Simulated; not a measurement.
# HfSiW: one candidate structure, part 3 of 3

Aim: relax HfSiW from this start, LaSF type (P4/nmm, No. 129), and see where it ends.

DFT PBE, scalar-relativistic, plane waves, PAW. Earlier steps stand in the parts before.

### Step 4. The relaxation

input.yaml

```yaml
crystal:
  lattice:
    - [3.7803522462, 0.0, 0.0]
    - [0.0, 3.7803522462, 0.0]
    - [0.0, 0.0, 7.1536997818]
  atoms:
    - { symbol: Hf, position: [0.5, 0.0, 0.3571696237] }
    - { symbol: Hf, position: [0.0, 0.5, 0.6428303763] }
    - { symbol: Si, position: [0.5, 0.0, 0.7379805341] }
    - { symbol: Si, position: [0.0, 0.5, 0.2620194659] }
    - { symbol: W, position: [0.0, 0.0, 0.0] }
    - { symbol: W, position: [0.5, 0.5, 0.0] }
basis:
  ecutwfc: 420
kpoints:
  mp_grid: { grid: [10, 10, 6] }
hamiltonian:
  xc: pbe
scf:
  occupations: { method: gaussian, width: 0.1 }
output:
  forces: true
  stress: true
  eigenvalues: true
relax:
  adjacent_minimum: "off"
  f_tol: 0.01
  max_steps: 80
  cell: { stress_tol: 0.05 }
```

The run is started by

```
$ dft run input.yaml --threads 1 --pin off --max-ram 2560MiB --backend cpu --events-out ev --progress --plain --runs-dir out
```

Standard output:

```text
Warning: RAYON_NUM_THREADS=1 ignored (pool sized by the plan → 1); use --threads N
Engine: dft, aarch64-unknown-linux-gnu
Pseudopotentials: kind: paw
Pseudopotential: Hf, paw, valence charge 26, recommended cutoff 420 eV (normal), Hf.paw
Pseudopotential: Si, paw, valence charge 4, recommended cutoff 420 eV (normal), Si.paw
Pseudopotential: W, paw, valence charge 14, recommended cutoff 420 eV (normal), W.paw
Functional definition: PBE
  parameter kappa = 0.804
  parameter beta = 0.06672455060314922
  exchange = pbe_x(kappa = kappa, mu = beta*pi^2/3)
  correlation = pbe_c(beta = beta)
Crystal: 6 atoms, lattice volume = 102.234 Å³
Basis set: ecut = 420 eV, 2007 PW (Γ), exchange–correlation on 54×54×96 points (8 copies of the dense FFT grid, shifted against one another)
Bands: 53, of which v1, the nominal top of the filled ones, is band 44 counted from 1 (43 counted from 0)
Symmetry: 16 space group operations
Space group: P4/nmm (ITA 129), of the structure as read, at distance tolerance 4.7e-5 Å
k-points: 84 of 600
Non-local potential: Hf, projectors of the file, l = 0: 3, l = 1: 2, l = 2: 2, l = 3: 3
Non-local potential: Si, projectors of the file, l = 0: 2, l = 1: 2, l = 2: 2
Non-local potential: W, projectors of the file, l = 0: 3, l = 1: 2, l = 2: 2, l = 3: 1
PAW form: soft (Blöchl's): semilocal exchange-correlation on the pseudo side does not see the compensation charge
PAW one-centre angular grid: Hf, 590 points (default); XC on 64 Gauss nodes
PAW one-centre angular grid: Si, 110 points (default); XC on 64 Gauss nodes
PAW one-centre angular grid: W, 590 points (default); XC on 64 Gauss nodes
Initial density: superposition of atomic densities (neutral atoms: chi_scale 0, normalization atom), corrected by the library's trained network
Initial wavefunctions: pseudopotential atomic-orbital guess
Functional: x = pbe(κ = 0.804, μ = 0.2195149727645171), c = pbe(β = 0.06672455060314922)
SCF iter   1: F=—  HF=-53486.956589 eV  |F-HF|=—  |Δ(HF+E_count)|=         —  Δρ=4.40e-3  dr2=2.94e-2  ethr=1.77e-3  ⟨swp⟩=5.8  Hψ=17636  notcnv=0
preconditioner: auto → Kerker (q_TF=auto, 2.661 Å⁻¹)  [metal: Δε(μ)=0.016 eV  Ē_g=10.040 eV  σ=0.100 eV  W_gap=0.09  n_scr=38 (ndim 8)  ℏωp=27.5 eV  f_vac=0.000  D(μ)=3.36/eV (n_scr^D=28)]
SCF iter   2: F=—  HF=-53486.954822 eV  |F-HF|=—  |Δ(HF+E_count)|=   1.77e-3  Δρ=2.64e-3  dr2=1.20e-2  ethr=3.35e-5  ⟨swp⟩=1.0  Hψ=5124  notcnv=0
SCF iter   3: F=—  HF=-53486.953688 eV  |F-HF|=—  |Δ(HF+E_count)|=   1.13e-3  Δρ=3.55e-4  dr2=3.12e-4  ethr=1.36e-5  ⟨swp⟩=2.0  Hψ=4766  notcnv=0
SCF iter   4: F=—  HF=-53486.953623 eV  |F-HF|=—  |Δ(HF+E_count)|=   6.48e-5  Δρ=2.42e-4  dr2=7.14e-5  ethr=3.54e-7  ⟨swp⟩=2.0  Hψ=7738  notcnv=0
SCF iter   5: F=—  HF=-53486.953534 eV  |F-HF|=—  |Δ(HF+E_count)|=   8.89e-5  Δρ=7.75e-5  dr2=6.84e-6  ethr=8.11e-8  ⟨swp⟩=2.0  Hψ=7056  notcnv=0
SCF iter   6: F=—  HF=-53486.953533 eV  |F-HF|=—  |Δ(HF+E_count)|=   8.80e-7  Δρ=1.95e-5  dr2=5.55e-7  ethr=7.77e-9  ⟨swp⟩=2.0  Hψ=5190  notcnv=0
SCF iter   7: F=-53486.953533 eV  HF=-53486.953533 eV  |F-HF|=3.29e-8  |Δ(HF+E_count)|=   3.36e-8  Δρ=5.04e-6  dr2=3.44e-8  ethr=1.14e-10  ⟨swp⟩=8.9  Hψ=17958  notcnv=0
SCF 1 converged in 7 iterations: F = -53486.953533 eV  dr2 = 3.44e-8
relax step   1: F+E_penalty+E_count = -53486.95353340 eV  Δ(F+E_penalty+E_count) = +0.000e0 eV  max|allowed force component| = 5.600e-2 eV/Å  Δτ_max = 0.0000 Å  P = -0.212 GPa  Ω = 102.234 Å³  (7 SCF iters, dr2 threshold 1.00e-7 eV, accepted)
Crystal: 6 atoms, lattice volume = 101.988 Å³
Basis set: ecut = 420 eV, 2009 PW (Γ), exchange–correlation on 54×54×96 points (8 copies of the dense FFT grid, shifted against one another)
Initial density: handed on by an earlier stage of this run
Initial wavefunctions: those handed on with the density
iter 1 solved again at ethr=2.49e-5 eV; its pass at ethr=3.10e-3 eV (dr2=2.20e-2 eV) is discarded
SCF iter   1: F=—  HF=-53486.955284 eV  |F-HF|=—  |Δ(HF+E_count)|=         —  Δρ=2.23e-3  dr2=2.10e-2  ethr=2.49e-5  ⟨swp⟩=1.7  Hψ=19578  notcnv=0
preconditioner: auto → Kerker (q_TF=auto, 2.662 Å⁻¹)  [metal: Δε(μ)=0.034 eV  Ē_g=10.044 eV  σ=0.100 eV  W_gap=0.19  n_scr=38 (ndim 8)  ℏωp=27.5 eV  f_vac=0.000  D(μ)=3.33/eV (n_scr^D=28)]
SCF iter   2: F=—  HF=-53486.953535 eV  |F-HF|=—  |Δ(HF+E_count)|=   1.75e-3  Δρ=1.33e-3  dr2=8.45e-3  ethr=2.38e-5  ⟨swp⟩=1.0  Hψ=4453  notcnv=0
SCF iter   3: F=—  HF=-53486.952386 eV  |F-HF|=—  |Δ(HF+E_count)|=   1.15e-3  Δρ=2.36e-4  dr2=1.49e-4  ethr=9.60e-6  ⟨swp⟩=1.9  Hψ=4738  notcnv=0
SCF iter   4: F=—  HF=-53486.952276 eV  |F-HF|=—  |Δ(HF+E_count)|=   1.10e-4  Δρ=1.71e-4  dr2=4.46e-5  ethr=1.69e-7  ⟨swp⟩=2.0  Hψ=7978  notcnv=0
SCF iter   5: F=—  HF=-53486.952253 eV  |F-HF|=—  |Δ(HF+E_count)|=   2.29e-5  Δρ=5.82e-5  dr2=4.88e-6  ethr=5.07e-8  ⟨swp⟩=2.0  Hψ=6799  notcnv=0
SCF iter   6: F=-53486.952252 eV  HF=-53486.952252 eV  |F-HF|=1.22e-7  |Δ(HF+E_count)|=   1.17e-6  Δρ=1.43e-5  dr2=2.86e-7  ethr=6.82e-10  ⟨swp⟩=4.4  Hψ=21736  notcnv=0
SCF 2 converged in 6 iterations: F = -53486.952252 eV  dr2 = 2.86e-7
relax step   2: F+E_penalty+E_count = -53486.95225184 eV  Δ(F+E_penalty+E_count) = +1.282e-3 eV  max|allowed force component| = 6.324e-2 eV/Å  Δτ_max = 0.0008 Å  P = +0.241 GPa  Ω = 101.988 Å³  energy of the carried Pulay correction = +7.243e-5 eV  (6 SCF iters, dr2 threshold 6.00e-7 eV, rejected (line search))
Crystal: 6 atoms, lattice volume = 102.100 Å³
iter 1 solved again at ethr=1.01e-5 eV; its pass at ethr=3.10e-3 eV (dr2=8.92e-3 eV) is discarded
SCF iter   1: F=—  HF=-53486.957475 eV  |F-HF|=—  |Δ(HF+E_count)|=         —  Δρ=1.37e-3  dr2=9.18e-3  ethr=1.01e-5  ⟨swp⟩=2.0  Hψ=19034  notcnv=0
preconditioner: auto → Kerker (q_TF=auto, 2.662 Å⁻¹)  [metal: Δε(μ)=0.007 eV  Ē_g=10.019 eV  σ=0.100 eV  W_gap=0.04  n_scr=38 (ndim 8)  ℏωp=27.5 eV  f_vac=0.000  D(μ)=3.50/eV (n_scr^D=28)]
SCF iter   2: F=—  HF=-53486.956779 eV  |F-HF|=—  |Δ(HF+E_count)|=   6.96e-4  Δρ=8.06e-4  dr2=3.59e-3  ethr=1.01e-5  ⟨swp⟩=1.0  Hψ=4453  notcnv=0
SCF iter   3: F=—  HF=-53486.956313 eV  |F-HF|=—  |Δ(HF+E_count)|=   4.66e-4  Δρ=1.52e-4  dr2=8.51e-5  ethr=4.08e-6  ⟨swp⟩=1.8  Hψ=4647  notcnv=0
SCF iter   4: F=—  HF=-53486.956232 eV  |F-HF|=—  |Δ(HF+E_count)|=   8.17e-5  Δρ=1.10e-4  dr2=2.24e-5  ethr=9.67e-8  ⟨swp⟩=2.0  Hψ=7971  notcnv=0
SCF iter   5: F=—  HF=-53486.956229 eV  |F-HF|=—  |Δ(HF+E_count)|=   3.18e-6  Δρ=4.32e-5  dr2=2.02e-6  ethr=2.54e-8  ⟨swp⟩=2.0  Hψ=7041  notcnv=0
SCF iter   6: F=—  HF=-53486.956227 eV  |F-HF|=—  |Δ(HF+E_count)|=   1.26e-6  Δρ=1.10e-5  dr2=2.14e-7  ethr=2.30e-9  ⟨swp⟩=2.0  Hψ=7991  notcnv=0
SCF iter   7: F=—  HF=-53486.956227 eV  |F-HF|=—  |Δ(HF+E_count)|=   1.27e-8  Δρ=2.17e-6  dr2=4.67e-9  ethr=2.43e-10  ⟨swp⟩=2.0  Hψ=6813  notcnv=0
SCF iter   8: F=—  HF=-53486.956227 eV  |F-HF|=—  |Δ(HF+E_count)|=   4.31e-9  Δρ=4.20e-7  dr2=1.31e-10  ethr=5.31e-12  ⟨swp⟩=2.0  Hψ=6972  notcnv=0
SCF iter   9: F=-53486.956227 eV  HF=-53486.956227 eV  |F-HF|=2.91e-11  |Δ(HF+E_count)|=  1.46e-11  Δρ=1.27e-7  dr2=2.09e-11  ethr=1.00e-12  ⟨swp⟩=4.6  Hψ=15935  notcnv=0
SCF 3 converged in 9 iterations: F = -53486.956227 eV  dr2 = 2.09e-11
relax step   3: F+E_penalty+E_count = -53486.95622731 eV  Δ(F+E_penalty+E_count) = -2.694e-3 eV  max|allowed force component| = 2.118e-2 eV/Å  Δτ_max = 0.0025 Å  P = +0.017 GPa  Ω = 102.100 Å³  energy of the carried Pulay correction = +3.962e-5 eV  (9 SCF iters, accepted)
[... 10 lines left out ...]
relax step   4: F+E_penalty+E_count = -53486.95623392 eV  Δ(F+E_penalty+E_count) = -6.608e-6 eV  max|allowed force component| = 1.160e-2 eV/Å  Δτ_max = 0.0022 Å  P = -0.091 GPa  Ω = 102.135 Å³  energy of the carried Pulay correction = +2.915e-5 eV  (6 SCF iters, dr2 threshold 2.81e-8 eV, accepted)
[... 11 lines left out ...]
relax step   5: F+E_penalty+E_count = -53486.95627459 eV  Δ(F+E_penalty+E_count) = -4.068e-5 eV  max|allowed force component| = 5.435e-4 eV/Å  Δτ_max = 0.0007 Å  P = +0.007 GPa  Ω = 102.091 Å³  energy of the carried Pulay correction = +4.220e-5 eV  (6 SCF iters, dr2 threshold 2.81e-8 eV, accepted)
Basis set: ecut = 420 eV, 2009 PW (Γ), exchange–correlation on 54×54×100 points (8 copies of the dense FFT grid, shifted against one another)
Initial wavefunctions: pseudopotential atomic-orbital guess (no wavefunctions were taken with the density)
iter 1 solved again at ethr=1.76e-8 eV; its pass at ethr=3.10e-3 eV (dr2=1.55e-5 eV) is discarded
SCF iter   1: F=—  HF=-53486.956238 eV  |F-HF|=—  |Δ(HF+E_count)|=         —  Δρ=1.24e-5  dr2=1.26e-8  ethr=1.76e-8  ⟨swp⟩=3.2  Hψ=30681  notcnv=0
preconditioner: auto → Kerker (q_TF=auto, 2.662 Å⁻¹)  [metal: Δε(μ)=0.012 eV  Ē_g=10.026 eV  σ=0.100 eV  W_gap=0.07  n_scr=38 (ndim 8)  ℏωp=27.5 eV  f_vac=0.000  D(μ)=3.43/eV (n_scr^D=28)]
SCF iter   2: F=—  HF=-53486.956222 eV  |F-HF|=—  |Δ(HF+E_count)|=   1.55e-5  Δρ=6.46e-6  dr2=4.59e-9  ethr=1.43e-11  ⟨swp⟩=2.8  Hψ=8547  notcnv=0
SCF iter   3: F=—  HF=-53486.956222 eV  |F-HF|=—  |Δ(HF+E_count)|=   4.35e-8  Δρ=2.50e-6  dr2=7.51e-10  ethr=5.22e-12  ⟨swp⟩=2.3  Hψ=7598  notcnv=0
SCF iter   4: F=—  HF=-53486.956222 eV  |F-HF|=—  |Δ(HF+E_count)|=   6.99e-9  Δρ=2.35e-7  dr2=7.14e-11  ethr=1.00e-12  ⟨swp⟩=2.0  Hψ=6772  notcnv=0
iter 5 did not close the SCF: its close was put off for the readings that it lacked (scf_convergence_deferred on its scf_iter line)
SCF iter   5: F=-53486.956222 eV  HF=-53486.956222 eV  |F-HF|=2.91e-11  |Δ(HF+E_count)|=  7.28e-12  Δρ=9.61e-8  dr2=1.95e-11  ethr=1.00e-12  ⟨swp⟩=1.0  Hψ=4452  notcnv=0
iter 6 did not close the SCF: its close was put off for the readings that it lacked (scf_convergence_deferred on its scf_iter line)
SCF iter   6: F=-53486.956222 eV  HF=-53486.956222 eV  |F-HF|=1.46e-11  |Δ(HF+E_count)|=    0.00e0  Δρ=2.52e-8  dr2=1.15e-12  ethr=1.00e-12  ⟨swp⟩=1.0  Hψ=4452  notcnv=0
iter 7 did not close the SCF: its close was put off for the readings that it lacked (scf_convergence_deferred on its scf_iter line)
SCF iter   7: F=-53486.956222 eV  HF=-53486.956222 eV  |F-HF|=2.91e-11  |Δ(HF+E_count)|=  1.46e-11  Δρ=7.60e-9  dr2=8.33e-14  ethr=1.00e-12  ⟨swp⟩=1.0  Hψ=4452  notcnv=0
iter 8 did not close the SCF: its close was put off for the readings that it lacked (scf_convergence_deferred on its scf_iter line)
SCF iter   8: F=-53486.956222 eV  HF=-53486.956222 eV  |F-HF|=1.46e-11  |Δ(HF+E_count)|=  1.46e-11  Δρ=2.10e-9  dr2=3.22e-15  ethr=1.00e-12  ⟨swp⟩=1.0  Hψ=4452  notcnv=0
SCF iter   9: F=-53486.956222 eV  HF=-53486.956222 eV  |F-HF|=7.28e-12  |Δ(HF+E_count)|=  1.46e-11  Δρ=9.42e-10  dr2=5.87e-16  ethr=1.00e-12  ⟨swp⟩=1.2  Hψ=9378  notcnv=0
SCF 6 converged in 9 iterations: F = -53486.956222 eV  dr2 = 5.87e-16
relax step   6: F+E_penalty+E_count = -53486.95622232 eV  Δ(F+E_penalty+E_count) = +5.228e-5 eV  max|allowed force component| = 4.938e-4 eV/Å  Δτ_max = 0.0000 Å  P = +0.008 GPa  Ω = 102.091 Å³  stress off target by 8.91e-3 GPa  SCF on the basis re-selected at this cell (its energy is not comparable with the rows above)  (9 SCF iters)
basis re-selected at this cell: Δ(F+E_penalty+E_count) = +5.228e-5 eV, ΔP = +0.000 GPa vs the last step (what re-selecting the basis moved, of the pressure what is left beyond the Pulay correction that the steps carried, after the strain that the cell walked since its last selection, with what the two solves' SCF thresholds leave and, on support functions, any second-order correction that the steps lacked; it is no measure of the basis error at this ecutwfc). The dense FFT grid was sized anew with the basis: this SCF ran on 27×27×50 points, the steps before it on 27×27×48, so part of this shift can come from that change (see relax.cell in the input reference). This SCF's stress stands 8.91e-3 GPa from its target on what of the cell is left free (relax.cell.stress_tol is 5.00e-2 GPa) and its largest allowed force component is 4.94e-4 eV/Å (relax.f_tol is 1.00e-2 eV/Å): within both
SCF converged after 9 iterations
Free energy (F): -53486.956222 eV
Harris-Foulkes:  -53486.956222 eV  (|F-HF|=7.28e-12)
Internal energy: -53486.939048 eV  (E = F + TS)
E sigma→0 (E₀):  -53486.947635 eV
Entropy (-TS):   -0.017174 eV (-2.862 meV/atom)
Fermi energy:    18.806645 eV
--- Per-component energies (eV) ---
  E_band       = -165.057512
  E_kinetic    = 1832.293741
  E_local      = -12938.979142  (includes V_loc(G=0)·N_el)
  E_nonlocal   = -2435.821012
  E_hartree    = 5945.043104
  E_xc         = -1246.698143
  E_vxc        = -1106.989516  (∫ρ·V_xc dr)
  E_paw        = -32004.601700  (= ΣΔE_a)
  E_vpaw       = 2594.352309  (= ΣTr[D̂ρ^β])
  E_aug_tail   = -0.000101  (compensation charges beyond the density's cutoff)
  E_ewald      = -12638.175795
  E_smearing   = -0.017174  (= −TS)
  E_closure    = 0.000000  (closes the sum)
  Σ components = -53486.956222   (vs F -53486.956222, Δ=0.00e0)
--- Forces (eV/Å), atoms counted from 1 ---
  atom   1  Hf     0.00000000     0.00000000    -0.00049385
  atom   2  Hf     0.00000000     0.00000000     0.00049385
  atom   3  Si    -0.00000000     0.00000000     0.00010117
  atom   4  Si     0.00000000     0.00000000    -0.00010117
  atom   5  W      0.00000000     0.00000000     0.00000000
  atom   6  W      0.00000000     0.00000000     0.00000000
  max |Σ_I F_I| component: 1.39e-17 eV/Å
--- Stress (GPa, compression-positive) ---
        0.006934       0.000000       0.000000
        0.000000       0.006934       0.000000
        0.000000       0.000000       0.008910
  P = ⅓ Tr σ = 0.0076 GPa (0.076 kbar)
--- Band table (eV; the first three rows and the last of 84) ---
  k-point 0: bands = ["-55.4349", "-55.2685", "-43.1600", "-43.1420", "-20.1480", "-20.1480", "-19.7679", "-19.4927", "-19.1547", "-19.1547", "-11.8883", "-11.8807", "-11.8807", "-11.7644", "-11.7644", "-11.7389", "6.8413", "6.8413", "6.8459", "6.8459", "6.8460", "6.8559", "6.8600", "6.8655", "6.8748", "6.8748", "6.8760", "6.8795", "6.8795", "6.8874", "7.6631", "9.6400", "11.8160", "13.0426", "14.5134", "14.6837", "14.6837", "15.9141", "16.1975", "16.2090", "18.1273", "18.1273", "18.4851", "19.2851", "19.2851", "20.0101", "20.1425", "20.3375", "21.1158", "21.1158", "21.1842", "21.4358", "21.4358"]
  k-point 1: bands = ["-55.4349", "-55.2685", "-43.1600", "-43.1420", "-20.1480", "-20.1480", "-19.7679", "-19.4927", "-19.1547", "-19.1547", "-11.8864", "-11.8809", "-11.8809", "-11.7642", "-11.7642", "-11.7409", "6.8412", "6.8412", "6.8459", "6.8459", "6.8477", "6.8562", "6.8601", "6.8656", "6.8751", "6.8751", "6.8755", "6.8793", "6.8793", "6.8873", "7.7494", "9.4756", "11.8852", "12.9612", "14.5145", "14.7037", "14.7037", "16.0116", "16.2088", "16.3441", "18.0222", "18.0222", "18.0804", "19.3345", "19.3345", "19.9672", "20.2939", "20.7969", "20.9046", "20.9046", "21.2424", "21.7050", "21.7050"]
  k-point 2: bands = ["-55.4349", "-55.2685", "-43.1600", "-43.1420", "-20.1480", "-20.1480", "-19.7679", "-19.4926", "-19.1547", "-19.1547", "-11.8824", "-11.8813", "-11.8813", "-11.7638", "-11.7638", "-11.7452", "6.8411", "6.8411", "6.8458", "6.8458", "6.8507", "6.8570", "6.8602", "6.8656", "6.8746", "6.8756", "6.8756", "6.8790", "6.8790", "6.8871", "7.9835", "9.0966", "12.0859", "12.7208", "14.5168", "14.7454", "14.7454", "16.3008", "16.3710", "16.4859", "17.3914", "17.8237", "17.8237", "19.5070", "19.5070", "19.8908", "20.4872", "20.4872", "20.7081", "21.3498", "21.5534", "22.2520", "22.2520"]
  k-point 83: bands = ["-55.3507", "-55.3507", "-43.1474", "-43.1474", "-20.3063", "-20.3063", "-19.6241", "-19.6241", "-19.0500", "-19.0500", "-11.9746", "-11.9746", "-11.8139", "-11.8139", "-11.7992", "-11.7992", "6.8449", "6.8449", "6.8544", "6.8544", "6.8583", "6.8583", "6.8629", "6.8629", "6.8753", "6.8753", "6.8759", "6.8759", "6.8776", "6.8776", "10.1969", "10.1969", "12.9892", "12.9892", "15.0902", "15.0902", "15.7669", "15.7669", "15.7722", "15.7722", "16.0443", "16.0443", "17.5356", "17.5356", "19.3129", "19.3129", "21.0734", "21.0734", "21.4836", "21.4836", "22.3656", "22.3656", "22.9856"]
--- Relaxed structure (5 steps of the walk, 4 accepted, 1 SCFs on fresh bases) ---
  F+E_penalty+E_count = -53486.95622232 eV   max|allowed force component| = 4.938e-4 eV/Å   (the final SCF, on the basis selected at the relaxed cell)
  cell:  # Å, volume = 102.0909 Å³
    - [3.770245295638148, -7.906987618007035e-35, 0.0]
    - [-7.906987618007035e-35, 3.770245295638148, 0.0]
    - [0.0, 0.0, 7.182039760868407]
  atoms:
    - { symbol: Hf, position: [0.5, 3.316782562094487e-38, 0.3570398264280749] }
    - { symbol: Hf, position: [-3.150943433989796e-37, 0.5, 0.6429601735719249] }
    - { symbol: Si, position: [0.5, 1.3267130248378215e-37, 0.7375818187162861] }
    - { symbol: Si, position: [-2.1559086653614365e-37, 0.5, 0.26241818128371397] }
    - { symbol: W, position: [2.8192651777803547e-37, 3.3167825620945354e-38, 1.7948101477849428e-34] }
    - { symbol: W, position: [0.5, 0.5, 1.7948101477849428e-34] }
```

It took 2.7 min on 1 thread of Arm Neoverse V2, shared host; peak memory 0.61 GiB.

Relaxation path:

| step | energy from step 1 (eV/cell) | largest force component (eV/Å) | pressure (GPa) | volume (Å³) |
| --- | --- | --- | --- | --- |
| 1 | 0.0000 | 0.0560 | -0.21 | 102.23 |
| 2 | 0.0013 | 0.0632 | 0.24 | 101.99 |
| 3 | -0.0027 | 0.0212 | 0.02 | 102.10 |
| 4 | -0.0027 | 0.0116 | -0.09 | 102.14 |
| 5 | -0.0027 | 0.0005 | 0.01 | 102.09 |
| 6 | -0.0027 | 0.0005 | 0.01 | 102.09 |

Step 1 is the start. Step 6 repeats the geometry before it on a plane-wave basis chosen anew for that cell, so its energy need not be comparable with the rows above. Step 2 was tried and not accepted.

|  | before | after | change |
| --- | --- | --- | --- |
| a (Å) | 3.780 | 3.770 | -0.3 % |
| b (Å) | 3.780 | 3.770 | -0.3 % |
| c (Å) | 7.154 | 7.182 | +0.4 % |
| volume (Å³/atom) | 17.04 | 17.02 | -0.1 % |
| shortest distance (Å) | 2.662 | 2.666 | +0.1 % |
| space group (0.01 Å) | P4/nmm | P4/nmm | same |

Forces and stress were held to the start's 16 operations: a distortion of lower symmetry was not tested.

### Step 5. Results

What follows sums up all 3 parts. Changes of volume or cell count from the first structure of part 1.

Formation energies count from the elements, computed with the same settings in runs not shown here.

| quantity | value |
| --- | --- |
| cell | a = 3.770 Å, b = 3.770 Å, c = 7.182 Å, α = 90.00°, β = 90.00°, γ = 90.00° |
| space group | P4/nmm (No. 129) |
| volume | 17.02 Å³/atom |
| gap on the mesh | none (metal) |
| formation energy from the elements | -0.493 eV/atom |

What this shows: The space group stayed P4/nmm, and from the first guess the volume went from 15.63 to 17.02 Å³/atom. With -0.49 eV/atom it lies under the elements, which doesn't yet make it stable against other compounds of them. The runs treat Hf, W without spin-orbit coupling.
